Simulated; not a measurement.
# F4H2OW: molecular dynamics, part 2 of 2

Aim: follow the molecule's vibrations and see whether its bonds hold. The start is relaxed first. Runs: 150 steps of 0.25 fs at constant energy, with velocities drawn for 300 K; 150 steps of 1 fs at constant energy, with velocities drawn for 3000 K.

RKS r2SCAN-D4/def2-SVP.

### 7 Run 2

150 steps of 1 fs at constant energy, with velocities drawn for 3000 K, starting from the last frame of an earlier run, with new velocities.

File input.yaml:

```yaml
crystal:
  periodic: [false, false, false]
  atoms:
    - { symbol: W, position_ang: [0.0186, -0.018627, -0.118219] }
    - { symbol: H, position_ang: [-0.311539, 0.627434, 1.494037] }
    - { symbol: F, position_ang: [1.59745, -0.218249, 0.855442] }
    - { symbol: F, position_ang: [0.574863, 1.709585, -0.331959] }
    - { symbol: O, position_ang: [-1.766156, -0.376278, 0.24567] }
    - { symbol: H, position_ang: [-2.207728, -0.244571, 1.112434] }
    - { symbol: F, position_ang: [0.299216, -1.835715, -0.375512] }
    - { symbol: F, position_ang: [-0.647732, 0.334687, -1.83546] }
basis:
  gaussian: { orbitals: def2-SVP }
hamiltonian:
  xc: r2scan
  dispersion: d4
md:
  timestep: 1.0
  n_steps: 150
  ensemble: nve
  temperature: 3000.0
  initial_velocities: maxwell_boltzmann
  seed: 542279
```

On the command line:

```console
> dft run input.yaml --threads 2 --pin off --max-ram 3072MiB --backend cpu --events-out ev --progress --plain --runs-dir out
```

The log of the run (excerpt; [...] marks lines left out):

```text
Warning: RAYON_NUM_THREADS=2 ignored (pool sized by the plan → 2); use --threads N
[...]
Functional definition: r2SCAN
[...]
1158 factors; their error is unknown
[...]
mean field -14763.67776149 eV, -542.5551505545 hartree, gradient 1.1e-5 eV, S^2 0.000000; 0 other end points of the search recorded, 0 dependent functions left out
[...]
reference -14763.67778726 eV, -542.5551515015 hartree; 30, 30 occupied and 82, 82 virtual orbitals, 1158 factors
md step     0: t =     0.00 fs  T =  3000.0 K  F+E_penalty+E_count = -14763.71585254 eV  E_kin = 2.326680 eV  conserved = -14761.38917256 eV  (32 SCF iters)
[...]
md step    19: t =    19.00 fs  T =  1036.2 K  F+E_penalty+E_count = -14762.18007938 eV  E_kin = 0.803616 eV  conserved = -14761.37646318 eV  (33 SCF iters, 19 dispersion substeps)
[...]
md step    38: t =    38.00 fs  T =  1606.6 K  F+E_penalty+E_count = -14762.62692035 eV  E_kin = 1.245986 eV  conserved = -14761.38093448 eV  (32 SCF iters, 19 dispersion substeps)
[...]
md step    57: t =    57.00 fs  T =  2108.2 K  F+E_penalty+E_count = -14763.01402252 eV  E_kin = 1.635012 eV  conserved = -14761.37901010 eV  (33 SCF iters, 19 dispersion substeps)
[...]
md step    74: t =    74.00 fs  T =  1955.1 K  F+E_penalty+E_count = -14762.89564219 eV  E_kin = 1.516281 eV  conserved = -14761.37936114 eV  (34 SCF iters, 19 dispersion substeps)
md step    75: t =    75.00 fs  T =  2039.0 K  F+E_penalty+E_count = -14762.95779612 eV  E_kin = 1.581398 eV  conserved = -14761.37639762 eV  (34 SCF iters, 19 dispersion substeps)
```

### 8 More of the same log: dynamics from the last frame of an earlier run

The log, continued (excerpt; [...] marks lines left out):

```text
md step    76: t =    76.00 fs  T =  2190.5 K  F+E_penalty+E_count = -14763.07805485 eV  E_kin = 1.698853 eV  conserved = -14761.37920148 eV  (40 SCF iters, 19 dispersion substeps)
[...]
md step    94: t =    94.00 fs  T =  1961.8 K  F+E_penalty+E_count = -14762.90492127 eV  E_kin = 1.521509 eV  conserved = -14761.38341199 eV  (39 SCF iters, 19 dispersion substeps)
[...]
md step   112: t =   112.00 fs  T =  1083.6 K  F+E_penalty+E_count = -14762.22420295 eV  E_kin = 0.840366 eV  conserved = -14761.38383674 eV  (35 SCF iters, 19 dispersion substeps)
[...]
md step   130: t =   130.00 fs  T =  2137.3 K  F+E_penalty+E_count = -14763.04367576 eV  E_kin = 1.657606 eV  conserved = -14761.38606942 eV  (41 SCF iters, 19 dispersion substeps)
[...]
Total energy: -14762.46487888 eV, -542.5105779408 hartree
Atom 0 at     0.021917    -0.010419    -0.144809 Å, force    -2.603411     2.125187     0.504101 eV/Å
Atom 1 at    -0.546350     1.744390     0.410660 Å, force     1.126317    -1.663716    -0.191234 eV/Å
Atom 2 at     0.538811     0.003495     1.634090 Å, force     0.907359    -0.028883    -0.434976 eV/Å
Atom 3 at     1.412119     1.048878    -0.958932 Å, force    -0.973183    -0.912713     0.903986 eV/Å
Atom 4 at    -1.530367    -0.885478     0.621798 Å, force     2.467387    -0.930297    -2.832606 eV/Å
Atom 5 at    -1.811659    -0.259296     1.242626 Å, force    -1.487334     1.606676     2.368096 eV/Å
Atom 6 at     0.869809    -1.459074    -1.042238 Å, force    -0.118171     0.669223     0.268094 eV/Å
Atom 7 at    -1.236155     0.687908    -1.329277 Å, force     0.681036    -0.865477    -0.585461 eV/Å
Dipole moment:    -0.181468    -0.137745     0.297132 e Å
```

Wall time 14 min (2 threads of Arm Neoverse V1, shared host); peak memory 0.18 GiB.

### 9 The trajectory

The trajectory, every 6 steps (energies from step 0):

```tsv
time (fs)	T (K)	potential energy change (meV/atom)	total energy change (meV/atom)
0.0	3000	0.0	0.00
6.0	1843	114.2	2.05
12.0	1785	118.3	0.54
18.0	1096	185.5	0.89
24.0	1395	157.5	1.86
30.0	2211	76.8	0.37
36.0	1683	128.2	0.56
42.0	1527	144.7	1.84
48.0	2074	90.5	0.74
54.0	2357	63.9	1.56
60.0	1924	104.9	0.59
66.0	1029	192.9	1.81
72.0	1760	121.4	1.22
78.0	2458	52.6	0.05
84.0	1869	111.4	1.76
90.0	1637	133.0	0.93
96.0	2242	73.5	-0.03
102.0	1888	109.5	1.68
108.0	1056	189.8	1.38
114.0	947	200.6	1.53
120.0	1664	130.8	1.24
126.0	2214	76.7	0.44
132.0	1778	120.6	2.13
138.0	1399	155.8	0.65
144.0	1542	142.1	0.77
150.0	1408	156.4	2.07
```

time (fs), T (K) and a bar:
```
      0.0       3000 ##############################
      7.0       1725 ###########
     13.0       1707 ##########
     20.0       1041 
     26.0       1856 #############
     33.0       1760 ###########
     39.0       1618 #########
     46.0       1941 ##############
     52.0       2342 ####################
     59.0       1903 #############
     65.0       1147 ##
     72.0       1760 ###########
     78.0       2458 ######################
     85.0       1852 ############
     91.0       1553 ########
     98.0       2094 ################
    104.0       1932 ##############
    111.0       1035 
    117.0       1125 #
    124.0       2022 ###############
    130.0       2137 #################
    137.0       1385 #####
    143.0       1463 #######
    150.0       1408 ######
```

### 10 Frames from the trajectory

Positions (Å) and forces (eV/Å):

```xyz
8
time_fs=19.0 T=1036 dE=1.5358
W     0.045   -0.012   -0.124   -3.331    1.695   -0.951
H    -0.075    1.102    1.257   -1.373   -1.306   -0.588
F     1.427   -0.229    1.103    0.564   -0.717   -0.837
F     0.677    1.760   -0.408    0.318   -1.126   -0.893
O    -1.727   -0.615    0.479    3.267   -0.228   -0.949
H    -2.228    0.172    0.355   -1.661    1.473    0.200
F     0.246   -1.871   -0.464    0.474    1.092    0.342
F    -0.828    0.417   -2.007    1.742   -0.882    3.676
8
time_fs=38.0 T=1607 dE=1.0889
W     0.018    0.017   -0.150    2.115    0.031    6.963
H    -0.714    0.907    1.066    0.945    1.076    0.095
F     1.310   -0.304    1.219   -0.275    0.397   -1.017
F     0.831    1.648   -0.568    0.717   -0.129    0.236
O    -1.538   -0.694    0.482    0.907   -1.738   -0.484
H    -2.452   -0.731    0.550   -2.744    0.277    0.374
F     0.282   -1.782   -0.523    1.079   -0.922   -0.506
F    -0.751    0.360   -1.655   -2.745    1.009   -5.660
8
time_fs=56.0 T=2282 dE=0.5594
W     0.000    0.052   -0.103   -1.383   -2.670   -6.241
H    -0.451    1.212    0.974   -0.979    0.451    1.195
F     1.189   -0.341    1.195    1.204    0.119    1.239
F     1.080    1.465   -0.716   -0.444   -0.567    0.639
O    -1.558   -0.907    0.440    0.623    1.574    0.823
H    -2.123   -0.630    1.180   -0.220   -0.012   -0.210
F     0.480   -1.767   -0.631   -0.081    1.433    0.172
F    -0.918    0.385   -1.820    1.280   -0.328    2.383
8
time_fs=75.0 T=2039 dE=0.7581
W    -0.036    0.057   -0.102    0.730   -1.919   -4.605
H    -0.613    1.021    1.054   -0.633    1.401    1.669
F     1.191   -0.335    1.290   -0.810    0.575   -0.509
F     1.292    1.204   -0.785   -1.020    0.128    0.554
O    -1.523   -0.944    0.508   -1.331    1.813    1.685
H    -2.228   -0.592    1.175    1.655   -1.077   -1.724
F     0.676   -1.539   -0.731    0.009   -0.809    0.062
F    -0.992    0.401   -1.821    1.400   -0.111    2.868
8
time_fs=94.0 T=1962 dE=0.8109
W    -0.067    0.045   -0.124    4.516   -1.815    5.113
H    -0.114    1.580    0.534   -0.595    0.680    0.643
F     1.089   -0.264    1.340   -0.853    0.095    0.269
F     1.370    0.970   -0.802    1.077    0.884   -1.306
O    -1.481   -0.824    0.619   -2.857   -2.558   -0.073
H    -2.196   -1.551    0.493    1.662    1.951    0.614
F     0.891   -1.385   -0.851    0.180   -0.804   -0.534
F    -0.951    0.448   -1.550   -3.130    1.566   -4.726
8
time_fs=112.0 T=1084 dE=1.4916
W    -0.046    0.025   -0.095   -0.841    0.062   -5.594
H    -0.528    1.650    0.303    0.807   -0.349    0.091
F     0.885   -0.189    1.430    0.502    0.280    1.268
F     1.484    0.871   -0.930   -1.615    0.536    1.083
O    -1.571   -0.790    0.719    1.287   -1.544   -1.497
H    -1.826   -1.761    0.601    0.023    1.702    0.428
F     1.092   -1.372   -1.012   -2.281    0.815    1.179
F    -1.188    0.630   -1.704    2.118   -1.502    3.040
8
time_fs=131.0 T=1976 dE=0.8008
W    -0.023    0.000   -0.141    1.917    3.023    3.011
H     0.196    1.727    0.515   -1.235   -1.488   -0.705
F     0.704   -0.072    1.643   -0.030   -0.500   -1.522
F     1.410    0.878   -0.939    1.088    1.116   -0.590
O    -1.455   -0.814    0.629   -0.569   -0.293   -0.234
H    -2.142   -0.881    1.271   -0.924   -0.314    0.828
F     0.965   -1.266   -1.008    0.231   -1.997   -0.194
F    -1.143    0.617   -1.439   -0.479    0.453   -0.594
8
time_fs=150.0 T=1408 dE=1.2510
W     0.022   -0.010   -0.145   -2.603    2.125    0.504
H    -0.546    1.744    0.411    1.126   -1.664   -0.191
F     0.539    0.004    1.634    0.907   -0.029   -0.435
F     1.412    1.049   -0.959   -0.973   -0.913    0.904
O    -1.530   -0.885    0.622    2.467   -0.930   -2.833
H    -1.812   -0.259    1.243   -1.487    1.607    2.368
F     0.870   -1.459   -1.042   -0.118    0.669    0.268
F    -1.236    0.688   -1.329    0.681   -0.866   -0.586
```

On run 2: The temperature starts at 3000 K and averages 1713 K in the second half, where it ranges from 896 to 2458 K. The total energy strays from its start by at most 2.53 meV/atom, 1.5 % of the mean kinetic energy, which is good for a step of 1 fs. No bond forms or breaks.

### 11 Results

The summary covers parts 1 to 2.

| quantity | value |
| --- | --- |
| relaxation of the start | 15 moves, 0.710 eV lower |
| run 1: length | 150 steps of 0.25 fs |
| run 1: temperature, first and last step | 300 and 104 K |
| run 1: temperature, second half | mean 136 K, from 91 to 186 K |
| run 1: potential energy, second half | +16 meV/atom from this run's first step |
| run 1: largest change of the total energy | 0.02 meV/atom |
| run 1: bonds formed or broken | 0 |
| run 2: length | 150 steps of 1 fs |
| run 2: temperature, first and last step | 3000 and 1408 K |
| run 2: temperature, second half | mean 1713 K, from 896 to 2458 K |
| run 2: potential energy, second half | +126 meV/atom from this run's first step |
| run 2: largest change of the total energy | 2.53 meV/atom |
| run 2: bonds formed or broken | 0 |

Mean temperatures of the second halves: 136 K, 1713 K. No bond formed or broke in any run. 150 fs on 8 atoms is far too short and small for converged averages. The nuclei move classically, without zero-point motion, which matters most for hydrogen.
